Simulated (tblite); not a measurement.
# CH8Ge2O2: the cost of one run

Programs: tblite 0.8.0 and PySCF 2.14.0. All values are calculated, for the isolated system unless a continuum is named. Atoms count from 0, parts from 1.

### 1 The system as given

13 atoms, charge 0, multiplicity 1; geometry: distance geometry start.

### 2 Geometry optimisation with GFN2-xTB

Job settings and geometry (Å):

```
{"job": {"kind": "relax", "xc": "GFN2-xTB", "basis": "xTB"}, "charge": 0, "multiplicity": 1}
C      0.284923    -0.607828    -1.139145
Ge    -1.587227    -0.591010    -0.593836
Ge     1.184335     0.961108    -0.414415
O      0.911004    -1.764235    -0.636309
O      0.413474    -0.597435    -2.497014
H     -1.676929    -0.155101     0.835196
H     -2.315352     0.346996    -1.486289
H     -2.167728    -1.985248    -0.763608
H      2.346926     0.505820     0.442980
H      0.195488     1.734628     0.425457
H      1.664549     1.795739    -1.538263
H      1.698586    -2.186739    -0.984490
H      0.620940    -1.385020    -3.048342
```

Method: GFN2-xTB geometry optimisation, gas phase.

Command:

```
$ OMP_NUM_THREADS=1 python cluster_run.py task.json out
```

The driver reads the jobs from task.json and runs them one after another.

Q: Estimate the wall time of this first job on 1 thread of Arm Neoverse V2, shared host.

About 1.7 s.
